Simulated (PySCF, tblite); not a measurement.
# C₃H₇Br: changes of charge, part 2 of 3

tblite 0.8.0 and PySCF 2.14.0. Atoms count from 0. The steps go on from the part before.

### Step 12. Single point (C₃H₇Br): wB97X-D3(BJ)/ma-def2-TZVP

Geometry: PBE0-D3(BJ)/def2-SVP, that of another charge or spin state.

What the job is given:

```
{"job": {"kind": "sp", "xc": "wB97X", "basis": "ma-def2-TZVP", "d3": "d3bj", "grid": 2}, "charge": 0, "multiplicity": 1}
C     -1.156181    -0.586039     0.266792
C     -0.131572     0.370933    -0.276240
C      1.325477     0.074495    -0.053503
Br    -0.581469     2.250924     0.113988
H     -1.040285    -0.702417     1.356255
H     -0.962911    -1.567733    -0.194837
H     -2.189154    -0.292984     0.038018
H     -0.320365     0.544366    -1.379628
H      1.543729    -0.015502     1.022690
H      1.534635    -0.902604    -0.517955
H      1.994405     0.821088    -0.501141
```

Log:

```text
coarse grid: 40176 points
cycle   1  E = -2692.6902804086  dE = -7.528e-01  |g| = 3.672e-01  |ddm| = 2.224e+00
cycle   2  E = -2692.7065417745  dE = -1.626e-02  |g| = 2.739e-01  |ddm| = 4.944e-01
cycle   3  E = -2692.7223387006  dE = -1.580e-02  |g| = 5.288e-02  |ddm| = 1.949e-01
cycle   4  E = -2692.7229819467  dE = -6.432e-04  |g| = 1.696e-02  |ddm| = 4.823e-02
cycle   5  E = -2692.7230626908  dE = -8.074e-05  |g| = 3.785e-03  |ddm| = 2.524e-02
cycle   6  E = -2692.7230688942  dE = -6.203e-06  |g| = 1.400e-03  |ddm| = 8.059e-03
final grid: 84304 points
cycle   7  E = -2692.7230576561  dE = -7.882e-07  |g| = 1.029e-03  |ddm| = 4.979e-03
cycle   8  E = -2692.7230578086  dE = -1.526e-07  |g| = 9.031e-04  |ddm| = 1.858e-03
cycle   9  E = -2692.7230579177  dE = -1.090e-07  |g| = 1.033e-04  |ddm| = 8.064e-04
cycle  10  E = -2692.7230579286  dE = -1.092e-08  |g| = 7.122e-05  |ddm| = 7.275e-04
cycle  11  E = -2692.7230579304  dE = -1.842e-09  |g| = 9.149e-06  |ddm| = 2.811e-04
converged SCF energy = -2692.7230579304
```

Run time: 11 s. Hardware: 1 thread of Arm Neoverse V1, shared host; peak memory 0.77 GiB.

### Step 13. Single point (C₃H₇Br+ (doublet), CC(C)[Br+]): wB97X-D3(BJ)/ma-def2-TZVP

Geometry: PBE0-D3(BJ)/def2-SVP.

Settings changed since step 12:

```diff
@@ -1,2 +1,2 @@
-{"job": {"kind": "sp", "xc": "wB97X", "basis": "ma-def2-TZVP", "d3": "d3bj", "grid": 2}, "charge": 0, "multiplicity": 1}
+{"job": {"kind": "sp", "xc": "wB97X", "basis": "ma-def2-TZVP", "d3": "d3bj", "grid": 2}, "charge": 1, "multiplicity": 2}
 C     -1.156181    -0.586039     0.266792
```

Log:

```text
final grid: 84304 points
cycle   1  E = -2692.3433295828  dE = -3.614e-02  |g| = 1.828e-01  |ddm| = 5.127e-01
cycle   2  E = -2692.3489906211  dE = -5.661e-03  |g| = 1.545e-01  |ddm| = 2.539e-01
cycle   3  E = -2692.3536210829  dE = -4.630e-03  |g| = 1.115e-02  |ddm| = 8.977e-02
cycle   4  E = -2692.3537448371  dE = -1.238e-04  |g| = 5.544e-03  |ddm| = 1.543e-02
cycle   5  E = -2692.3538001433  dE = -5.531e-05  |g| = 2.930e-03  |ddm| = 9.626e-03
cycle   6  E = -2692.3538395986  dE = -3.946e-05  |g| = 1.580e-03  |ddm| = 9.949e-03
cycle   7  E = -2692.3538528186  dE = -1.322e-05  |g| = 5.878e-04  |ddm| = 7.447e-03
cycle   8  E = -2692.3538543534  dE = -1.535e-06  |g| = 2.012e-04  |ddm| = 3.078e-03
cycle   9  E = -2692.3538544943  dE = -1.409e-07  |g| = 1.221e-04  |ddm| = 6.669e-04
cycle  10  E = -2692.3538545598  dE = -6.553e-08  |g| = 8.796e-05  |ddm| = 3.701e-04
cycle  11  E = -2692.3538546220  dE = -6.218e-08  |g| = 4.727e-05  |ddm| = 5.064e-04
cycle  12  E = -2692.3538546492  dE = -2.727e-08  |g| = 1.780e-05  |ddm| = 4.792e-04
cycle  13  E = -2692.3538546522  dE = -2.921e-09  |g| = 6.456e-06  |ddm| = 1.730e-04
converged SCF energy = -2692.3538546522
```

It took 23 s on 1 thread of Arm Neoverse V1, shared host; peak memory 0.8 GiB.

### Step 14. Single point (C₃H₇Br): wB97X-D3(BJ)/ma-def2-TZVP in tetrahydrofuran

Geometry: PBE0-D3(BJ)/def2-SVP.

What the job is given:

```
{"job": {"kind": "sp", "xc": "wB97X", "basis": "ma-def2-TZVP", "d3": "d3bj", "grid": 2, "solvent": "tetrahydrofuran"}, "charge": 0, "multiplicity": 1}
C     -1.131221    -0.606608     0.188086
C     -0.158521     0.457342    -0.269960
C      1.293741     0.067664    -0.104895
Br    -0.501136     2.124355     0.723884
H     -0.976336    -0.848749     1.250487
H     -0.973419    -1.525880    -0.400563
H     -2.173903    -0.286549     0.054891
H     -0.363307     0.740748    -1.312092
H      1.523124    -0.154831     0.948290
H      1.501587    -0.836882    -0.700740
H      1.967744     0.866489    -0.443925
```

Log:

```text
final grid: 84304 points
cycle   1  E = -2692.7353657530  dE = -4.539e-04  |g| = 1.187e-02  |ddm| = 1.145e-01
cycle   2  E = -2692.7354156139  dE = -4.986e-05  |g| = 8.006e-03  |ddm| = 3.427e-02
cycle   3  E = -2692.7354313285  dE = -1.571e-05  |g| = 2.464e-03  |ddm| = 9.343e-03
cycle   4  E = -2692.7354346082  dE = -3.280e-06  |g| = 5.329e-04  |ddm| = 7.854e-03
cycle   5  E = -2692.7354348626  dE = -2.544e-07  |g| = 1.244e-04  |ddm| = 2.343e-03
cycle   6  E = -2692.7354348699  dE = -7.302e-09  |g| = 5.725e-05  |ddm| = 3.773e-04
converged SCF energy = -2692.7354348699
```

Run time: 8.6 s. Hardware: 1 thread of Arm Neoverse V1, shared host; peak memory 0.8 GiB.

### Step 15. Single point (C3H7Br+ (doublet), CC(C)[Br+]): wB97X-D3(BJ)/ma-def2-TZVP in tetrahydrofuran

Geometry: PBE0-D3(BJ)/def2-SVP.

What the job is given:

```
{"job": {"kind": "sp", "xc": "wB97X", "basis": "ma-def2-TZVP", "d3": "d3bj", "grid": 2, "solvent": "tetrahydrofuran"}, "charge": 1, "multiplicity": 2}
C     -1.156181    -0.586039     0.266792
C     -0.131572     0.370933    -0.276240
C      1.325477     0.074495    -0.053503
Br    -0.581469     2.250924     0.113988
H     -1.040285    -0.702417     1.356255
H     -0.962911    -1.567733    -0.194837
H     -2.189154    -0.292984     0.038018
H     -0.320365     0.544366    -1.379628
H      1.543729    -0.015502     1.022690
H      1.534635    -0.902604    -0.517955
H      1.994405     0.821088    -0.501141
```

Log:

```text
final grid: 84304 points
cycle   1  E = -2692.4356034041  dE = -6.002e-04  |g| = 9.948e-03  |ddm| = 1.113e-01
cycle   2  E = -2692.4356510472  dE = -4.764e-05  |g| = 7.368e-03  |ddm| = 3.239e-02
cycle   3  E = -2692.4356780436  dE = -2.700e-05  |g| = 1.356e-03  |ddm| = 6.426e-03
cycle   4  E = -2692.4356810329  dE = -2.989e-06  |g| = 8.169e-04  |ddm| = 5.303e-03
cycle   5  E = -2692.4356817780  dE = -7.452e-07  |g| = 3.155e-04  |ddm| = 1.599e-03
cycle   6  E = -2692.4356821679  dE = -3.899e-07  |g| = 1.841e-04  |ddm| = 8.829e-04
cycle   7  E = -2692.4356824043  dE = -2.364e-07  |g| = 6.400e-05  |ddm| = 1.026e-03
cycle   8  E = -2692.4356824295  dE = -2.520e-08  |g| = 2.905e-05  |ddm| = 3.494e-04
cycle   9  E = -2692.4356824349  dE = -5.417e-09  |g| = 1.941e-05  |ddm| = 1.449e-04
converged SCF energy = -2692.4356824349
```

It took 18 s on 1 thread of Arm Neoverse V1, shared host; peak memory 0.8 GiB.

### Step 16. Changes of charge: wB97X-D3(BJ)/ma-def2-TZVP

This step combines the energies above: geometries from PBE0-D3(BJ)/def2-SVP, zero-point and thermal terms from PBE0-D3(BJ)/def2-SVP.

What the job is given:

```
{"job": {"kind": "rx", "dirs": [1], "geom": {"xc": "PBE0", "basis": "def2-SVP", "d3": "d3bj", "grid": 1}, "hess": 1, "level": {"xc": "wB97X", "basis": "ma-def2-TZVP", "d3": "d3bj", "solvents": ["tetrahydrofuran"]}}, "charge": 0, "multiplicity": 1}
C     -1.131221    -0.606608     0.188086
C     -0.158521     0.457342    -0.269960
C      1.293741     0.067664    -0.104895
Br    -0.501136     2.124355     0.723884
H     -0.976336    -0.848749     1.250487
H     -0.973419    -1.525880    -0.400563
H     -2.173903    -0.286549     0.054891
H     -0.363307     0.740748    -1.312092
H      1.523124    -0.154831     0.948290
H      1.501587    -0.836882    -0.700740
H      1.967744     0.866489    -0.443925
```

Output (the driver's rows laid out field by field):

```text
ionisation and electron attachment, wB97X-D3(BJ)/ma-def2-TZVP // PBE0-D3(BJ)/def2-SVP

row 1
  change                  oxidation
  charge                  1
  multiplicity            2
  vertical_ev             10.3135
  vertical_s2             0.753
  formula                 C3H7Br
  smiles                  CC(C)[Br+]
  kept                    yes
  pieces                  1
  point_group             Cs
  adiabatic_electronic_ev 10.2762
  adiabatic_ev            10.1828
  free_energy_ev          10.1546
  s2                      0.753
  bonds_moved             1 7 1.099 1.133; 1 2 1.513 1.503; 0 1 1.513 1.503
  spin_on                 3 Br 0.879
  charge_moved            3 Br 0.699
  vertical_back_ev        10.0465
  relaxation_parent_ev    0.2297
  relaxation_ion_ev       0.0373
  reorganisation_ev       0.267
  solution                solvent tetrahydrofuran, absolute_potential_v 8.035, solvation_parent_kj -10.33, solvation_ion_kj -214.84
```

It took 11 min on 1 thread of Arm Neoverse V1, shared host; peak memory 0.8 GiB.

Energy taken up on oxidation, or given off on reduction (eV; adiabatic with zero-point energy):

| change | product | vertical | adiabatic | free energy | reorganisation | ⟨S²⟩ |
| --- | --- | --- | --- | --- | --- | --- |
| oxidation (multiplicity 2) | CC(C)[Br+] | 10.31 | 10.18 | 10.15 | 0.27 | 0.75 |

On oxidation to multiplicity 2 charge changes most on Br3 (+0.70 e); the spin sits on Br3 (0.88); the bond C1–H7 goes from 1.099 to 1.133 Å; the absolute potential is 8.04 V in tetrahydrofuran.

### Step 17. Single point (C₃H₇Br): B97-2/def2-TZVPD

Geometry: PBE0-D3(BJ)/def2-SVP.

Settings changed since step 16:

```diff
@@ -1,2 +1,2 @@
-{"job": {"kind": "rx", "dirs": [1], "geom": {"xc": "PBE0", "basis": "def2-SVP", "d3": "d3bj", "grid": 1}, "hess": 1, "level": {"xc": "wB97X", "basis": "ma-def2-TZVP", "d3": "d3bj", "solvents": ["tetrahydrofuran"]}}, "charge": 0, "multiplicity": 1}
+{"job": {"kind": "sp", "xc": "B97-2", "basis": "def2-TZVPD", "grid": 2}, "charge": 0, "multiplicity": 1}
 C     -1.131221    -0.606608     0.188086
```

Log:

```text
coarse grid: 40176 points
cycle   1  E = -2693.3504851739  dE = -9.417e-01  |g| = 3.498e-01  |ddm| = 2.974e+00
cycle   2  E = -2693.3518550246  dE = -1.370e-03  |g| = 3.328e-01  |ddm| = 8.687e-01
cycle   3  E = -2693.3782288817  dE = -2.637e-02  |g| = 3.948e-02  |ddm| = 3.318e-01
cycle   4  E = -2693.3785106164  dE = -2.817e-04  |g| = 6.601e-03  |ddm| = 6.866e-02
cycle   5  E = -2693.3785215471  dE = -1.093e-05  |g| = 3.352e-03  |ddm| = 1.789e-02
cycle   6  E = -2693.3785238468  dE = -2.300e-06  |g| = 7.706e-04  |ddm| = 5.845e-03
final grid: 84304 points
cycle   7  E = -2693.3785038864  dE =  1.463e-07  |g| = 1.200e-03  |ddm| = 1.652e-02
cycle   8  E = -2693.3785033134  dE =  5.730e-07  |g| = 1.939e-03  |ddm| = 3.154e-03
cycle   9  E = -2693.3785042216  dE = -9.082e-07  |g| = 6.253e-05  |ddm| = 1.859e-03
cycle  10  E = -2693.3785042223  dE = -6.748e-10  |g| = 5.343e-06  |ddm| = 7.773e-05
converged SCF energy = -2693.3785042223
```

It took 11 s on 1 thread of Arm Neoverse V1, shared host; peak memory 0.74 GiB.

### Step 18. Single point (C₃H₇Br+ (doublet)): B97-2/def2-TZVPD

Geometry: PBE0-D3(BJ)/def2-SVP, that of another charge or spin state.

Settings changed since step 17:

```diff
@@ -1,2 +1,2 @@
-{"job": {"kind": "sp", "xc": "B97-2", "basis": "def2-TZVPD", "grid": 2}, "charge": 0, "multiplicity": 1}
+{"job": {"kind": "sp", "xc": "B97-2", "basis": "def2-TZVPD", "grid": 2}, "charge": 1, "multiplicity": 2}
 C     -1.131221    -0.606608     0.188086
```

Log:

```text
final grid: 84304 points
cycle   1  E = -2692.8715741119  dE =  8.282e-02  |g| = 4.561e-01  |ddm| = 1.236e+00
cycle   2  E = -2692.7377086469  dE =  1.339e-01  |g| = 7.250e-01  |ddm| = 1.505e+00
cycle   3  E = -2692.9989986290  dE = -2.613e-01  |g| = 1.159e-01  |ddm| = 8.652e-01
cycle   4  E = -2693.0054449257  dE = -6.446e-03  |g| = 6.086e-02  |ddm| = 2.274e-01
cycle   5  E = -2693.0077115881  dE = -2.267e-03  |g| = 1.222e-02  |ddm| = 1.280e-01
cycle   6  E = -2693.0078689299  dE = -1.573e-04  |g| = 5.750e-03  |ddm| = 4.724e-02
cycle   7  E = -2693.0079033538  dE = -3.442e-05  |g| = 3.061e-03  |ddm| = 1.765e-02
cycle   8  E = -2693.0079140606  dE = -1.071e-05  |g| = 6.390e-04  |ddm| = 1.138e-02
cycle   9  E = -2693.0079154558  dE = -1.395e-06  |g| = 2.971e-04  |ddm| = 4.661e-03
cycle  10  E = -2693.0079156944  dE = -2.386e-07  |g| = 1.763e-04  |ddm| = 1.443e-03
cycle  11  E = -2693.0079158385  dE = -1.441e-07  |g| = 1.138e-04  |ddm| = 1.317e-03
...
cycle  38  E = -2693.0079309773  dE =  1.634e-07  |g| = 6.635e-05  |ddm| = 3.453e-02
cycle  39  E = -2693.0079317859  dE = -8.086e-07  |g| = 2.189e-05  |ddm| = 4.801e-02
cycle  40  E = -2693.0079319007  dE = -1.149e-07  |g| = 2.393e-05  |ddm| = 9.437e-03
cycle  41  E = -2693.0079321927  dE = -2.920e-07  |g| = 3.685e-04  |ddm| = 5.473e-02
cycle  42  E = -2693.0079322176  dE = -2.491e-08  |g| = 1.673e-04  |ddm| = 1.359e-02
cycle  43  E = -2693.0079321994  dE =  1.824e-08  |g| = 3.721e-04  |ddm| = 1.693e-02
cycle  44  E = -2693.0079322152  dE = -1.575e-08  |g| = 2.915e-04  |ddm| = 7.808e-03
cycle  45  E = -2693.0079322762  dE = -6.103e-08  |g| = 2.143e-04  |ddm| = 1.351e-02
cycle  46  E = -2693.0079323075  dE = -3.131e-08  |g| = 1.015e-04  |ddm| = 6.608e-03
cycle  47  E = -2693.0079323074  dE =  4.638e-11  |g| = 3.223e-05  |ddm| = 7.200e-03
converged SCF energy = -2693.0079323074
```

Run time: 86 s. Hardware: 1 thread of Arm Neoverse V1, shared host; peak memory 0.74 GiB.

### Step 19. Single point (C3H7Br): B97-2/def2-TZVPD

Geometry: PBE0-D3(BJ)/def2-SVP, that of another charge or spin state.

What the job is given:

```
{"job": {"kind": "sp", "xc": "B97-2", "basis": "def2-TZVPD", "grid": 2}, "charge": 0, "multiplicity": 1}
C     -1.156181    -0.586039     0.266792
C     -0.131572     0.370933    -0.276240
C      1.325477     0.074495    -0.053503
Br    -0.581469     2.250924     0.113988
H     -1.040285    -0.702417     1.356255
H     -0.962911    -1.567733    -0.194837
H     -2.189154    -0.292984     0.038018
H     -0.320365     0.544366    -1.379628
H      1.543729    -0.015502     1.022690
H      1.534635    -0.902604    -0.517955
H      1.994405     0.821088    -0.501141
```

Log:

```text
coarse grid: 40176 points
cycle   1  E = -2693.3434723389  dE = -9.311e-01  |g| = 3.442e-01  |ddm| = 3.070e+00
cycle   2  E = -2693.3463861964  dE = -2.914e-03  |g| = 3.194e-01  |ddm| = 9.023e-01
cycle   3  E = -2693.3707605214  dE = -2.437e-02  |g| = 3.987e-02  |ddm| = 3.312e-01
cycle   4  E = -2693.3710156349  dE = -2.551e-04  |g| = 7.218e-03  |ddm| = 7.371e-02
cycle   5  E = -2693.3710242505  dE = -8.616e-06  |g| = 4.235e-03  |ddm| = 1.933e-02
cycle   6  E = -2693.3710283956  dE = -4.145e-06  |g| = 1.013e-03  |ddm| = 6.336e-03
final grid: 84304 points
cycle   7  E = -2693.3710135944  dE =  3.937e-07  |g| = 1.693e-03  |ddm| = 1.726e-02
cycle   8  E = -2693.3710122660  dE =  1.328e-06  |g| = 2.854e-03  |ddm| = 4.818e-03
cycle   9  E = -2693.3710143464  dE = -2.080e-06  |g| = 7.836e-05  |ddm| = 2.947e-03
cycle  10  E = -2693.3710143481  dE = -1.772e-09  |g| = 1.496e-05  |ddm| = 1.381e-04
converged SCF energy = -2693.3710143481
```

It took 10 s on 1 thread of Arm Neoverse V1, shared host; peak memory 0.74 GiB.

### Step 20. Single point (C₃H₇Br+ (doublet), CC(C)[Br+]): B97-2/def2-TZVPD

Geometry: PBE0-D3(BJ)/def2-SVP.

Settings changed since step 19:

```diff
@@ -1,2 +1,2 @@
-{"job": {"kind": "sp", "xc": "B97-2", "basis": "def2-TZVPD", "grid": 2}, "charge": 0, "multiplicity": 1}
+{"job": {"kind": "sp", "xc": "B97-2", "basis": "def2-TZVPD", "grid": 2}, "charge": 1, "multiplicity": 2}
 C     -1.156181    -0.586039     0.266792
```

Log:

```text
final grid: 84304 points
cycle   1  E = -2692.9112093539  dE =  5.091e-02  |g| = 4.009e-01  |ddm| = 1.086e+00
cycle   2  E = -2692.8078090909  dE =  1.034e-01  |g| = 6.326e-01  |ddm| = 1.324e+00
cycle   3  E = -2693.0050403553  dE = -1.972e-01  |g| = 1.026e-01  |ddm| = 7.397e-01
cycle   4  E = -2693.0096703771  dE = -4.630e-03  |g| = 4.826e-02  |ddm| = 1.744e-01
cycle   5  E = -2693.0111001393  dE = -1.430e-03  |g| = 8.217e-03  |ddm| = 1.159e-01
cycle   6  E = -2693.0111654196  dE = -6.528e-05  |g| = 4.735e-03  |ddm| = 3.225e-02
cycle   7  E = -2693.0111815743  dE = -1.615e-05  |g| = 2.437e-03  |ddm| = 1.474e-02
cycle   8  E = -2693.0111862167  dE = -4.642e-06  |g| = 4.632e-04  |ddm| = 8.707e-03
cycle   9  E = -2693.0111864542  dE = -2.374e-07  |g| = 1.053e-04  |ddm| = 2.837e-03
cycle  10  E = -2693.0111864688  dE = -1.461e-08  |g| = 4.945e-05  |ddm| = 4.619e-04
cycle  11  E = -2693.0111864727  dE = -3.955e-09  |g| = 2.015e-05  |ddm| = 2.440e-04
converged SCF energy = -2693.0111864727
```

It took 22 s on 1 thread of Arm Neoverse V1, shared host; peak memory 0.74 GiB.

### Step 21. Changes of charge: B97-2/def2-TZVPD

This step combines the energies above: geometries from PBE0-D3(BJ)/def2-SVP, zero-point and thermal terms from PBE0-D3(BJ)/def2-SVP.

What the job is given:

```
{"job": {"kind": "rx", "dirs": [1], "geom": {"xc": "PBE0", "basis": "def2-SVP", "d3": "d3bj", "grid": 1}, "hess": 1, "level": {"xc": "B97-2", "basis": "def2-TZVPD"}}, "charge": 0, "multiplicity": 1}
C     -1.131221    -0.606608     0.188086
C     -0.158521     0.457342    -0.269960
C      1.293741     0.067664    -0.104895
Br    -0.501136     2.124355     0.723884
H     -0.976336    -0.848749     1.250487
H     -0.973419    -1.525880    -0.400563
H     -2.173903    -0.286549     0.054891
H     -0.363307     0.740748    -1.312092
H      1.523124    -0.154831     0.948290
H      1.501587    -0.836882    -0.700740
H      1.967744     0.866489    -0.443925
```

Output (the driver's rows laid out field by field):

```text
ionisation and electron attachment, B97-2/def2-TZVPD // PBE0-D3(BJ)/def2-SVP

row 1
  change                  oxidation
  charge                  1
  multiplicity            2
  vertical_ev             10.0838
  vertical_s2             0.753
  formula                 C3H7Br
  smiles                  CC(C)[Br+]
  kept                    yes
  pieces                  1
  point_group             Cs
  adiabatic_electronic_ev 9.9952
  adiabatic_ev            9.9018
  free_energy_ev          9.8736
  s2                      0.753
  bonds_moved             1 7 1.099 1.133; 1 2 1.513 1.503; 0 1 1.513 1.503
  spin_on                 3 Br 0.812
  charge_moved            3 Br 0.654
  vertical_back_ev        9.7914
  relaxation_parent_ev    0.2038
  relaxation_ion_ev       0.0886
  reorganisation_ev       0.2924
```

Wall time 2.2 min (1 thread of Arm Neoverse V1, shared host); peak memory 0.74 GiB.

Energy taken up on oxidation, or given off on reduction (eV; adiabatic with zero-point energy):

| change | product | vertical | adiabatic | free energy | reorganisation | ⟨S²⟩ |
| --- | --- | --- | --- | --- | --- | --- |
| oxidation (multiplicity 2) | CC(C)[Br+] | 10.08 | 9.90 | 9.87 | 0.29 | 0.75 |

On oxidation to multiplicity 2 charge changes most on Br3 (+0.65 e); the spin sits on Br3 (0.81); the bond C1–H7 goes from 1.099 to 1.133 Å.

### Step 22. Single point (C3H7Br): TPSS/ma-def2-TZVP

Geometry: PBE0-D3(BJ)/def2-SVP.

Settings changed since step 21:

```diff
@@ -1,2 +1,2 @@
-{"job": {"kind": "rx", "dirs": [1], "geom": {"xc": "PBE0", "basis": "def2-SVP", "d3": "d3bj", "grid": 1}, "hess": 1, "level": {"xc": "B97-2", "basis": "def2-TZVPD"}}, "charge": 0, "multiplicity": 1}
+{"job": {"kind": "sp", "xc": "TPSS", "basis": "ma-def2-TZVP", "grid": 3}, "charge": 0, "multiplicity": 1}
 C     -1.131221    -0.606608     0.188086
```

Log:

```text
coarse grid: 40176 points
cycle   1  E = -2692.6203612293  dE = -1.019e+00  |g| = 5.451e-01  |ddm| = 2.362e+00
cycle   2  E = -2692.5811660799  dE =  3.920e-02  |g| = 6.308e-01  |ddm| = 7.921e-01
cycle   3  E = -2692.6668663544  dE = -8.570e-02  |g| = 1.357e-01  |ddm| = 4.947e-01
cycle   4  E = -2692.6713771636  dE = -4.511e-03  |g| = 5.568e-02  |ddm| = 1.902e-01
cycle   5  E = -2692.6721447427  dE = -7.676e-04  |g| = 1.045e-02  |ddm| = 5.043e-02
cycle   6  E = -2692.6721658643  dE = -2.112e-05  |g| = 1.744e-03  |ddm| = 1.941e-02
cycle   7  E = -2692.6721667471  dE = -8.829e-07  |g| = 5.643e-04  |ddm| = 7.787e-03
final grid: 131440 points
cycle   8  E = -2692.6721232202  dE = -3.183e-08  |g| = 7.492e-04  |ddm| = 6.136e-03
cycle   9  E = -2692.6721231658  dE =  5.439e-08  |g| = 9.301e-04  |ddm| = 3.704e-03
cycle  10  E = -2692.6721233282  dE = -1.624e-07  |g| = 9.139e-05  |ddm| = 1.774e-03
cycle  11  E = -2692.6721233304  dE = -2.210e-09  |g| = 1.837e-05  |ddm| = 1.420e-04
converged SCF energy = -2692.6721233304
```

Wall time 28 s (1 thread of Arm Neoverse V1, shared host); peak memory 0.5 GiB.

### Step 23. Single point (C₃H₇Br+ (doublet)): TPSS/ma-def2-TZVP

Geometry: PBE0-D3(BJ)/def2-SVP, that of another charge or spin state.

Settings changed since step 22:

```diff
@@ -1,2 +1,2 @@
-{"job": {"kind": "sp", "xc": "TPSS", "basis": "ma-def2-TZVP", "grid": 3}, "charge": 0, "multiplicity": 1}
+{"job": {"kind": "sp", "xc": "TPSS", "basis": "ma-def2-TZVP", "grid": 3}, "charge": 1, "multiplicity": 2}
 C     -1.131221    -0.606608     0.188086
```

Log:

```text
final grid: 131440 points
cycle   1  E = -2692.0026841205  dE =  2.462e-01  |g| = 6.291e-01  |ddm| = 1.159e+00
cycle   2  E = -2691.0849040414  dE =  9.178e-01  |g| = 1.417e+00  |ddm| = 5.447e+00
cycle   3  E = -2692.2509981255  dE = -1.166e+00  |g| = 2.801e-01  |ddm| = 5.169e+00
cycle   4  E = -2692.2888103122  dE = -3.781e-02  |g| = 1.571e-01  |ddm| = 3.447e-01
cycle   5  E = -2692.3031748650  dE = -1.436e-02  |g| = 4.043e-02  |ddm| = 1.308e-01
cycle   6  E = -2692.3041641234  dE = -9.893e-04  |g| = 6.428e-03  |ddm| = 5.148e-02
cycle   7  E = -2692.3041798941  dE = -1.577e-05  |g| = 4.569e-03  |ddm| = 1.400e-02
cycle   8  E = -2692.3041874544  dE = -7.560e-06  |g| = 2.570e-03  |ddm| = 9.490e-03
cycle   9  E = -2692.3041911066  dE = -3.652e-06  |g| = 8.996e-04  |ddm| = 4.999e-03
cycle  10  E = -2692.3041914828  dE = -3.762e-07  |g| = 3.956e-04  |ddm| = 1.412e-03
cycle  11  E = -2692.3041915885  dE = -1.057e-07  |g| = 1.269e-04  |ddm| = 8.084e-04
cycle  12  E = -2692.3041916012  dE = -1.271e-08  |g| = 8.709e-05  |ddm| = 4.202e-04
cycle  13  E = -2692.3041916126  dE = -1.137e-08  |g| = 8.426e-05  |ddm| = 5.651e-04
cycle  14  E = -2692.3041916221  dE = -9.559e-09  |g| = 8.437e-05  |ddm| = 4.944e-04
converged SCF energy = -2692.3041916221
```

Wall time 70 s (1 thread of Arm Neoverse V1, shared host); peak memory 0.5 GiB.

[end of part 2 of 3]
